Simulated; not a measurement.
# InBi: how the settings move a single-point run

How sensitive is a single-point run of InBi to its settings? A reference run comes first, then six runs with altered input. The cell is built on a prototype (zincblende) and needn't be the phase found in nature.

Computed with an electronic-structure code (reference: DFT, PBEsol, plane waves, PAW, unless a step's input says otherwise).

4 further runs of the same task are left out: 4 that didn't finish.

## 1. The system as given

It takes space group F-43m (No. 216, cubic). The conventional cell has a = 6.762 Å, b = 6.762 Å, c = 6.762 Å, α = 90.00°, β = 90.00°, γ = 90.00°. Around In (site symmetry -43m) lie 4 Bi at 2.93 Å. Bi (site symmetry -43m) has 4 In at 2.93 Å as nearest neighbours.

Structure file:

```
CELL_PARAMETERS angstrom
0.00000 3.38078 3.38078
3.38078 0.00000 3.38078
3.38078 3.38078 0.00000
ATOMIC_POSITIONS crystal
In 0.00000 0.00000 0.00000
Bi 0.25000 0.25000 0.25000
```

## 2. Baseline

Input file input.yaml:

```yaml
crystal:
  lattice:
    - [0.0, 3.380778805, 3.380778805]
    - [3.380778805, 0.0, 3.380778805]
    - [3.380778805, 3.380778805, 0.0]
  atoms:
    - { symbol: In, position: [0.0, 0.0, 0.0] }
    - { symbol: Bi, position: [0.25, 0.25, 0.25] }
kpoints:
  mp_grid: { grid: [4, 4, 4] }
hamiltonian:
  xc: pbesol
scf:
  occupations: { method: fermi_dirac, width: 0.02 }
  n_extra_bands: 4
output:
  forces: true
  stress: true
  eigenvalues: true
  write_density: true
  write_potential: true
  elf: true
  volumetric_format: npy
```

The run is started by

```sh
$ dft run input.yaml --threads 4 --pin off --max-ram 3686MiB --backend cpu --events-out ev --progress --plain --runs-dir out
```

The program printed, cut to the lines that bear on the results:

```text
Warning: RAYON_NUM_THREADS=4 ignored (pool sized by the plan → 4); use --threads N
scf.n_extra_bands = 4 over 14 filled bands (N_el = 28.0): the run solves 18 bands
[...]
Pseudopotentials: kind: paw
Pseudopotential: In, paw, valence charge 13, recommended cutoff 420 eV (normal), In.paw
Pseudopotential: Bi, paw, valence charge 15, recommended cutoff 420 eV (normal), Bi.paw
Functional definition: PBEsol
[...]
Crystal: 2 atoms, lattice volume = 77.282 Å³
Basis set: ecut = 420 eV, 1459 PW (Γ), exchange–correlation on 64×64×64 points (8 copies of the dense FFT grid, shifted against one another)
Bands: 18, of which v1, the nominal top of the filled ones, is band 14 counted from 1 (13 counted from 0)
Symmetry: 24 space group operations
Space group: F-43m (ITA 216), of the structure as read, at distance tolerance 4.3e-5 Å
k-points: 8 of 64 (time reversal used)
[...]
SCF iter   1: F=—  HF=-17767.150793 eV  |F-HF|=—  |Δ(HF+E_count)|=         —  Δρ=2.33e-3  dr2=4.57e-3  ethr=1.77e-3  ⟨swp⟩=6.2  Hψ=740  notcnv=0
[...]
SCF iter   6: F=-17767.148511 eV  HF=-17767.148511 eV  |F-HF|=5.68e-8  |Δ(HF+E_count)|=   1.00e-7  Δρ=9.24e-6  dr2=6.51e-8  ethr=3.57e-10  ⟨swp⟩=8.2  Hψ=1091  notcnv=0
[...]
SCF converged after 6 iterations
Free energy (F): -17767.148511 eV
[...]
E sigma→0 (E₀):  -17767.147645 eV
Entropy (-TS):   -0.001733 eV (-0.867 meV/atom)
Fermi energy:    6.648149 eV
[...]
--- Forces (eV/Å), atoms counted from 1 ---
  atom   1  In     0.00000000     0.00000000     0.00000000
  atom   2  Bi    -0.00000000     0.00000000     0.00000000
[...]
--- Stress (GPa, compression-positive) ---
       -0.159471       0.000000      -0.000000
        0.000000      -0.159471       0.000000
        0.000000       0.000000      -0.159471
  P = ⅓ Tr σ = -0.1595 GPa (-1.595 kbar)
--- Band table (eV; the first three rows and the last of 8) ---
  k-point 0: bands = ["-15.5246", "-15.5246", "-15.5246", "-15.4972", "-15.4972", "-7.7276", "-7.7276", "-7.7276", "-7.6667", "-7.6667", "-4.6924", "4.9224", "6.8799", "6.8799", "6.8799", "9.6845", "9.6845", "9.6845"]
[...]
```

Run time: 4.2 s. Hardware: 4 threads of an x86-64 CPU, shared host; peak memory 0.39 GiB.

## 3. Variant: occupations.width 0.5

Changes to input.yaml since step 2:

```diff
@@ -13,3 +13,3 @@
 scf:
-  occupations: { method: fermi_dirac, width: 0.02 }
+  occupations: { method: fermi_dirac, width: 0.5 }
   n_extra_bands: 4
@@ -19,5 +19 @@
   eigenvalues: true
-  write_density: true
-  write_potential: true
-  elf: true
-  volumetric_format: npy
```

The run is started by

```sh
$ dft run input.yaml --threads 4 --pin off --max-ram 3686MiB --backend cpu --events-out ev --progress --plain --runs-dir out
```

The program printed, cut to the lines that bear on the results:

```text
Warning: RAYON_NUM_THREADS=4 ignored (pool sized by the plan → 4); use --threads N
scf.n_extra_bands = 4 over 14 filled bands (N_el = 28.0): the run solves 18 bands
[...]
[... 4 set-up lines as earlier in the session ...]
[...]
Crystal: 2 atoms, lattice volume = 77.282 Å³
Basis set: ecut = 420 eV, 1459 PW (Γ), exchange–correlation on 64×64×64 points (8 copies of the dense FFT grid, shifted against one another)
Bands: 18, of which v1, the nominal top of the filled ones, is band 14 counted from 1 (13 counted from 0)
[... 2 set-up lines as earlier in the session ...]
k-points: 8 of 64 (time reversal used)
[...]
SCF iter   1: F=—  HF=-17767.498888 eV  |F-HF|=—  |Δ(HF+E_count)|=         —  Δρ=3.90e-3  dr2=1.73e-2  ethr=1.77e-3  ⟨swp⟩=5.0  Hψ=649  notcnv=0
[...]
SCF iter   8: F=-17767.495673 eV  HF=-17767.495673 eV  |F-HF|=2.86e-8  |Δ(HF+E_count)|=   5.37e-9  Δρ=3.09e-6  dr2=1.18e-8  ethr=3.57e-10  ⟨swp⟩=5.6  Hψ=612  notcnv=0
[...]
SCF converged after 8 iterations
Free energy (F): -17767.495673 eV
[...]
E sigma→0 (E₀):  -17767.117870 eV
Entropy (-TS):   -0.755607 eV (-377.803 meV/atom)
Fermi energy:    6.836216 eV
[...]
--- Forces (eV/Å), atoms counted from 1 ---
  atom   1  In     0.00000000     0.00000000    -0.00000000
  atom   2  Bi    -0.00000000    -0.00000000    -0.00000000
[...]
--- Stress (GPa, compression-positive) ---
        0.973131       0.000000       0.000000
       -0.000000       0.973131       0.000000
       -0.000000       0.000000       0.973131
  P = ⅓ Tr σ = 0.9731 GPa (9.731 kbar)
--- Band table (eV; the first three rows and the last of 8) ---
  k-point 0: bands = ["-15.6271", "-15.6271", "-15.6271", "-15.5990", "-15.5990", "-7.7015", "-7.7015", "-7.7015", "-7.6383", "-7.6383", "-4.7582", "4.8971", "6.8269", "6.8269", "6.8269", "9.6724", "9.6724", "9.6724"]
[...]
```

It took 3.1 s on 4 threads of an x86-64 CPU, shared host; peak memory 0.38 GiB.

Changing the smearing moves the energy by +14.9 meV/atom (σ→0 values), and the pressure goes from -0.2 to 1.0 GPa.

## 4. Variant: preconditioner resta

Changes to input.yaml since step 2:

```diff
@@ -15,2 +15,3 @@
   n_extra_bands: 4
+  mixing: { preconditioner: resta }
 output:
@@ -19,5 +20 @@
   eigenvalues: true
-  write_density: true
-  write_potential: true
-  elf: true
-  volumetric_format: npy
```

The run is started by

```sh
$ dft run input.yaml --threads 4 --pin off --max-ram 3686MiB --backend cpu --events-out ev --progress --plain --runs-dir out
```

The program printed, cut to the lines that bear on the results:

```text
Warning: RAYON_NUM_THREADS=4 ignored (pool sized by the plan → 4); use --threads N
scf.n_extra_bands = 4 over 14 filled bands (N_el = 28.0): the run solves 18 bands
[...]
[... 4 set-up lines as earlier in the session ...]
[...]
Crystal: 2 atoms, lattice volume = 77.282 Å³
Basis set: ecut = 420 eV, 1459 PW (Γ), exchange–correlation on 64×64×64 points (8 copies of the dense FFT grid, shifted against one another)
Bands: 18, of which v1, the nominal top of the filled ones, is band 14 counted from 1 (13 counted from 0)
[... 2 set-up lines as earlier in the session ...]
k-points: 8 of 64 (time reversal used)
[...]
SCF iter   1: F=—  HF=-17767.150793 eV  |F-HF|=—  |Δ(HF+E_count)|=         —  Δρ=2.33e-3  dr2=4.57e-3  ethr=1.77e-3  ⟨swp⟩=6.2  Hψ=740  notcnv=0
[...]
SCF iter   6: F=-17767.148511 eV  HF=-17767.148511 eV  |F-HF|=2.65e-8  |Δ(HF+E_count)|=   5.30e-7  Δρ=6.54e-6  dr2=3.44e-8  ethr=3.57e-10  ⟨swp⟩=7.1  Hψ=753  notcnv=0
[...]
SCF converged after 6 iterations
Free energy (F): -17767.148511 eV
[...]
E sigma→0 (E₀):  -17767.147645 eV
Entropy (-TS):   -0.001733 eV (-0.867 meV/atom)
Fermi energy:    6.648093 eV
[...]
--- Forces (eV/Å), atoms counted from 1 ---
  atom   1  In     0.00000000     0.00000000    -0.00000000
  atom   2  Bi    -0.00000000     0.00000000     0.00000000
[...]
--- Stress (GPa, compression-positive) ---
       -0.159539       0.000000      -0.000000
       -0.000000      -0.159539       0.000000
        0.000000       0.000000      -0.159539
  P = ⅓ Tr σ = -0.1595 GPa (-1.595 kbar)
--- Band table (eV; the first three rows and the last of 8) ---
  k-point 0: bands = ["-15.5252", "-15.5252", "-15.5252", "-15.4978", "-15.4978", "-7.7282", "-7.7282", "-7.7282", "-7.6673", "-7.6673", "-4.6926", "4.9222", "6.8798", "6.8798", "6.8798", "9.6845", "9.6845", "9.6845"]
[...]
```

It took 2.4 s on 4 threads of an x86-64 CPU, shared host; peak memory 0.37 GiB.

Energy and cycle count are those of the reference, so the change (mixing) left the result and the number of cycles as they were.

## 5. Variant: ecutwfc 200

Changes to input.yaml since step 2:

```diff
@@ -19,5 +19,3 @@
   eigenvalues: true
-  write_density: true
-  write_potential: true
-  elf: true
-  volumetric_format: npy
+basis:
+  ecutwfc: 200
```

The run is started by

```sh
$ dft run input.yaml --threads 4 --pin off --max-ram 3686MiB --backend cpu --events-out ev --progress --plain --runs-dir out
```

The program printed:

```text
Warning: basis.ecutwfc = 200 eV is below the records' recommended 420 eV, and the density's cutoff is lower with it unless basis.ecutrho_ratio is high enough to keep the records' density cutoff: compare with a run at a higher cutoff
Warning: RAYON_NUM_THREADS=4 ignored (pool sized by the plan → 4); use --threads N
scf.n_extra_bands = 4 over 14 filled bands (N_el = 28.0): the run solves 18 bands
Engine: dft, x86_64-unknown-linux-gnu
[... 4 set-up lines as earlier in the session ...]
  exchange = pbesol_x
  correlation = pbesol_c
Crystal: 2 atoms, lattice volume = 77.282 Å³
Basis set: ecut = 200 eV, 531 PW (Γ), exchange–correlation on 48×48×48 points (8 copies of the dense FFT grid, shifted against one another)
Bands: 18, of which v1, the nominal top of the filled ones, is band 14 counted from 1 (13 counted from 0)
[... 2 set-up lines as earlier in the session ...]
k-points: 8 of 64 (time reversal used)
Non-local potential: In, projectors of the file, l = 0: 2, l = 1: 2, l = 2: 2, l = 3: 2
Non-local potential: Bi, projectors of the file, l = 0: 2, l = 1: 2, l = 2: 2, l = 3: 2
PAW form: soft (Blöchl's): semilocal exchange-correlation on the pseudo side does not see the compensation charge
PAW frozen core: In, regenerated for the run's functional, and the local potential with it (the file was generated under x = pbe(κ = 0.804, μ = 0.2195149727645171), c = pbe(β = 0.06672455060314922))
PAW frozen core: Bi, regenerated for the run's functional, and the local potential with it (the file was generated under x = pbe(κ = 0.804, μ = 0.2195149727645171), c = pbe(β = 0.06672455060314922))
PAW one-centre angular grid: In, 590 points (default); XC on 64 Gauss nodes
PAW one-centre angular grid: Bi, 590 points (default); XC on 64 Gauss nodes
Initial density: superposition of atomic densities (neutral atoms: chi_scale 0, normalization atom), corrected by the library's trained network
Initial wavefunctions: pseudopotential atomic-orbital guess
Functional: x = pbesol(κ = 0.804, μ = 0.12345679012345678), c = pbesol(β = 0.046)
SCF iter   1: F=—  HF=-17751.045487 eV  |F-HF|=—  |Δ(HF+E_count)|=         —  Δρ=6.82e-2  dr2=1.72e0  ethr=1.77e-3  ⟨swp⟩=4.6  Hψ=618  notcnv=0
preconditioner: auto → LDOS  [insulator: Δε(μ)=0.387 eV  Ē_g=17.589 eV  σ=0.020 eV  W_gap=0.50  n_scr=14 (ndim 8)  ℏωp=22.4 eV  f_vac=0.126  D(μ)=1.57/eV (n_scr^D=14)  ε∞_Penn≈2.6  β→1.0]
SCF iter   2: F=—  HF=-17750.579672 eV  |F-HF|=—  |Δ(HF+E_count)|=   4.66e-1  Δρ=3.79e-2  dr2=8.91e-1  ethr=1.77e-3  ⟨swp⟩=2.4  Hψ=355  notcnv=0
SCF iter   3: F=—  HF=-17750.102706 eV  |F-HF|=—  |Δ(HF+E_count)|=   4.77e-1  Δρ=2.62e-3  dr2=4.46e-3  ethr=1.77e-3  ⟨swp⟩=2.0  Hψ=288  notcnv=0
SCF iter   4: F=—  HF=-17750.101685 eV  |F-HF|=—  |Δ(HF+E_count)|=   1.02e-3  Δρ=4.74e-4  dr2=4.16e-4  ethr=1.59e-5  ⟨swp⟩=2.0  Hψ=219  notcnv=0
SCF iter   5: F=—  HF=-17750.101579 eV  |F-HF|=—  |Δ(HF+E_count)|=   1.05e-4  Δρ=2.33e-4  dr2=2.53e-5  ethr=1.49e-6  ⟨swp⟩=2.0  Hψ=255  notcnv=0
SCF iter   6: F=—  HF=-17750.101526 eV  |F-HF|=—  |Δ(HF+E_count)|=   5.34e-5  Δρ=3.13e-5  dr2=4.71e-7  ethr=9.02e-8  ⟨swp⟩=2.0  Hψ=247  notcnv=0
SCF iter   7: F=-17750.101526 eV  HF=-17750.101526 eV  |F-HF|=6.64e-9  |Δ(HF+E_count)|=   1.29e-7  Δρ=2.66e-6  dr2=7.01e-9  ethr=3.57e-10  ⟨swp⟩=5.0  Hψ=609  notcnv=0
SCF 1 converged in 7 iterations: F = -17750.101526 eV  dr2 = 7.01e-9
SCF converged after 7 iterations
Free energy (F): -17750.101526 eV
Harris-Foulkes:  -17750.101526 eV  (|F-HF|=6.64e-9)
Internal energy: -17750.099555 eV  (E = F + TS)
E sigma→0 (E₀):  -17750.100541 eV
Entropy (-TS):   -0.001971 eV (-0.985 meV/atom)
Fermi energy:    6.605172 eV
--- Per-component energies (eV) ---
  E_band       = -227.789518
  E_kinetic    = 609.758187
  E_local      = -3162.285425  (includes V_loc(G=0)·N_el)
  E_nonlocal   = 856.912503
  E_hartree    = 1145.288421
  E_xc         = -375.645662
  E_vxc        = -258.229083  (∫ρ·V_xc dr)
  E_paw        = -14567.893940  (= ΣΔE_a)
  E_vpaw       = -564.513080  (= ΣTr[D̂ρ^β])
  E_aug_tail   = -0.008633  (compensation charges beyond the density's cutoff)
  E_ewald      = -2256.550660
  E_core_change = 0.325655  (= ΣΔE_core)
  E_smearing   = -0.001971  (= −TS)
  E_closure    = 0.000000  (closes the sum)
  Σ components = -17750.101526   (vs F -17750.101526, Δ=0.00e0)
--- Forces (eV/Å), atoms counted from 1 ---
  atom   1  In     0.00000000    -0.00000000     0.00000000
  atom   2  Bi    -0.00000000    -0.00000000    -0.00000000
  max |Σ_I F_I| component: 1.30e-16 eV/Å
--- Stress (GPa, compression-positive) ---
       -3.807785      -0.000000      -0.000000
        0.000000      -3.807785       0.000000
       -0.000000       0.000000      -3.807785
  P = ⅓ Tr σ = -3.8078 GPa (-38.078 kbar)
--- Band table (eV; the first three rows and the last of 8) ---
  k-point 0: bands = ["-16.2676", "-16.2676", "-16.2676", "-16.1443", "-16.1443", "-8.8507", "-8.8507", "-8.8507", "-8.7286", "-8.7286", "-4.8800", "4.6799", "7.0131", "7.0131", "7.0131", "9.7730", "9.7730", "9.7730"]
  k-point 1: bands = ["-16.1192", "-16.1192", "-15.9637", "-15.9166", "-15.9166", "-8.7102", "-8.7102", "-8.5922", "-8.5170", "-8.5170", "-4.5069", "2.7541", "6.4928", "6.4928", "7.0066", "10.4971", "10.4971", "11.0974"]
  k-point 2: bands = ["-16.0399", "-16.0399", "-15.9601", "-15.8631", "-15.8631", "-8.6405", "-8.6405", "-8.6383", "-8.4416", "-8.4416", "-4.0362", "1.3470", "6.1475", "6.1475", "6.6040", "10.6312", "10.6312", "12.5456"]
  k-point 7: bands = ["-15.9708", "-15.9707", "-15.9160", "-15.7352", "-15.5708", "-8.6591", "-8.5394", "-8.5264", "-8.3657", "-8.1753", "-3.7113", "1.1812", "4.4168", "4.5752", "10.0963", "10.3280", "10.8323", "11.6389"]
```

Wall time 1.9 s (4 threads of an x86-64 CPU, shared host); peak memory 0.33 GiB.

Changing the cutoff moves the energy by +8.52 eV/atom, and the pressure goes from -0.2 to -3.8 GPa. The lower cutoff gives the higher energy: the smaller basis describes the state less well. The log warns that the cutoff is under what these potentials recommend, so the shift is basis error.

(Continued in part 2 of 2.)
